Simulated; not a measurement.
**AlIn3N4: a trial structure relaxed**

Aim: relax a trial structure of AlIn3N4 and see where it ends, then test the end with a random kick.

Computed with an electronic-structure code (DFT PBE, scalar-relativistic, plane waves, PAW, unless a step's input says otherwise).

## 1. Starting point

It takes space group P-4m2 (No. 115, tetragonal). The conventional cell has a = 3.612 Å, b = 3.612 Å, c = 10.216 Å, α = 90.00°, β = 90.00°, γ = 90.00°. Al (site symmetry -4m2) is surrounded by 4 N at 2.21 Å. In (site symmetry 2mm) is surrounded by 4 N at 2.21 Å. Around In (site symmetry -4m2) lie 4 N at 2.21 Å. N (site symmetry 2mm) is surrounded by 2 Al at 2.21 Å and 2 In at 2.21 Å. Around N (site symmetry 2mm) lie 4 In at 2.21 Å.

As a file:

```
CELL_PARAMETERS angstrom
3.61196 0.00000 0.00000
0.00000 3.61196 0.00000
0.00000 0.00000 10.21616
ATOMIC_POSITIONS crystal
Al 0.00000 0.00000 0.00000
In 0.50000 0.50000 0.25000
In 0.00000 0.00000 0.50000
In 0.50000 0.50000 0.75000
N 0.50000 0.00000 0.12500
N 0.00000 0.50000 0.37500
N 0.50000 0.00000 0.62500
N 0.00000 0.50000 0.87500
```

The start is an ordering of an alloy on its end members' structure types: elements ordered on the sites of the AlN type, Al/In on Al (P-4m2, No. 115).

## 2. A first look at the guess

input.yaml

```yaml
crystal:
  lattice:
    - [3.61195885, 0.0, 0.0]
    - [0.0, 3.61195885, 0.0]
    - [0.0, 0.0, 10.21616237]
  atoms:
    - { symbol: Al, position: [0.0, 0.0, 0.0] }
    - { symbol: In, position: [0.5, 0.5, 0.25] }
    - { symbol: In, position: [0.0, 0.0, 0.5] }
    - { symbol: In, position: [0.5, 0.5, 0.75] }
    - { symbol: "N", position: [0.5, 0.0, 0.125] }
    - { symbol: "N", position: [0.0, 0.5, 0.375] }
    - { symbol: "N", position: [0.5, 0.0, 0.625] }
    - { symbol: "N", position: [0.0, 0.5, 0.875] }
basis:
  ecutwfc: 420
kpoints:
  mp_grid: { grid: [6, 6, 2] }
hamiltonian:
  xc: pbe
scf:
  occupations: { method: gaussian, width: 0.1 }
  lower_state_search: "off"
output:
  forces: true
  stress: true
  eigenvalues: true
```

Launch:

```console
$ dft run input.yaml --threads 1 --pin off --max-ram 2560MiB --backend cpu --events-out ev --progress --plain --runs-dir out
```

The program printed, shortened:

```text
[...]
SCF converged after 6 iterations
Free energy (F): -18867.101795 eV
[...]
E sigma→0 (E₀):  -18867.100355 eV
Entropy (-TS):   -0.002879 eV (-0.360 meV/atom)
Fermi energy:    7.141813 eV
[...]
--- Forces (eV/Å), atoms counted from 1 ---
  atom   1  Al    -0.00000000     0.00000000     0.00000000
  atom   2  In    -0.00000000     0.00000000    -0.22364137
  atom   3  In     0.00000000     0.00000000     0.00000000
  atom   4  In    -0.00000000     0.00000000     0.22364137
  atom   5  N      0.00000000     0.00000000    -2.10323423
  atom   6  N     -0.00000000     0.00000000     0.00996935
  atom   7  N     -0.00000000     0.00000000    -0.00996935
  atom   8  N      0.00000000     0.00000000     2.10323423
[...]
--- Stress (GPa, compression-positive) ---
      -11.560288       0.000000       0.000000
        0.000000     -11.560288       0.000000
        0.000000       0.000000     -11.636770
  P = ⅓ Tr σ = -11.5858 GPa (-115.858 kbar)
--- Band table (eV; the first three rows and the last of 20) ---
[...]
```

Run time: 3.4 s. Hardware: 1 thread of AMD EPYC 9R45 (Zen 5), shared host; peak memory 0.4 GiB.

From the probe: pressure -11.6 GPa, largest force 2.10 eV/Å, gap on this mesh none (metal). A guess like this is first relaxed loosely on the coarse mesh.

## 3. Spin check on a coarse mesh

input.yaml: that of step 2 with these lines changed.

```diff
@@ -10,6 +10,6 @@
     - { symbol: In, position: [0.5, 0.5, 0.75] }
-    - { symbol: "N", position: [0.5, 0.0, 0.125] }
-    - { symbol: "N", position: [0.0, 0.5, 0.375] }
-    - { symbol: "N", position: [0.5, 0.0, 0.625] }
-    - { symbol: "N", position: [0.0, 0.5, 0.875] }
+    - { symbol: "N", position: [0.5, 0.0, 0.125], spin: 1.0 }
+    - { symbol: "N", position: [0.0, 0.5, 0.375], spin: 1.0 }
+    - { symbol: "N", position: [0.5, 0.0, 0.625], spin: 1.0 }
+    - { symbol: "N", position: [0.0, 0.5, 0.875], spin: 1.0 }
 basis:
@@ -27 +27,4 @@
   eigenvalues: true
+  populations: true
+magnetization:
+  spin_polarized: true
```

Launch:

```console
$ dft run input.yaml --threads 1 --pin off --max-ram 2560MiB --backend cpu --events-out ev --progress --plain --runs-dir out
```

The program printed, shortened:

```text
[...]
SCF converged after 15 iterations
Magnetization: 0.0000 μB (31.0000 up, 31.0000 down)
Absolute magnetization: 0.0000 μB (∫|ρ↑−ρ↓|, with the PAW one-centre terms)
Spin contamination: 0.0000 ħ² per cell (⟨S²⟩ above its minimum at these occupations)
[...]
Free energy (F): -18867.101795 eV
[...]
E sigma→0 (E₀):  -18867.100355 eV
Entropy (-TS):   -0.002879 eV (-0.360 meV/atom)
Fermi energy:    7.141861 eV
[...]
  P = ⅓ Tr σ = -11.5855 GPa (-115.855 kbar)
--- Band table (eV; the first three rows and the last of 40) ---
[...]
--- Löwdin populations: 8 sites ---
  site symbol       q [e]    m [muB]
     0     Al      2.1111    -0.0000
     1     In     12.1521     0.0000
     2     In     12.1514     0.0000
     3     In     12.1521     0.0000
     4      N      5.8241     0.0000
     5      N      5.8139    -0.0000
     6      N      5.8139    -0.0000
     7      N      5.8241     0.0000
  spilling = 0.002538 (of n_electrons = 62.000000)
```

It took 13 s on 1 thread of AMD EPYC 9R45 (Zen 5), shared host; peak memory 0.47 GiB.

Per atom:

| atom | Löwdin electrons |
| --- | --- |
| Al1 | 2.11 |
| In2 | 12.15 |
| In3 | 12.15 |
| In4 | 12.15 |
| N5 | 5.82 |
| N6 | 5.81 |
| N7 | 5.81 |
| N8 | 5.82 |

The Löwdin counts miss 0.16 of the 62 electrons, which the atomic orbitals do not span, so they are no charges.

The same cell is solved with trial moments on N. The largest site moment that stays is 0.00 μB and the cell's total 0.00 μB. The workflow keeps spin only above 0.25 μB on a site, so the next run goes without spin.

(Part 1 of 4 ends here.)
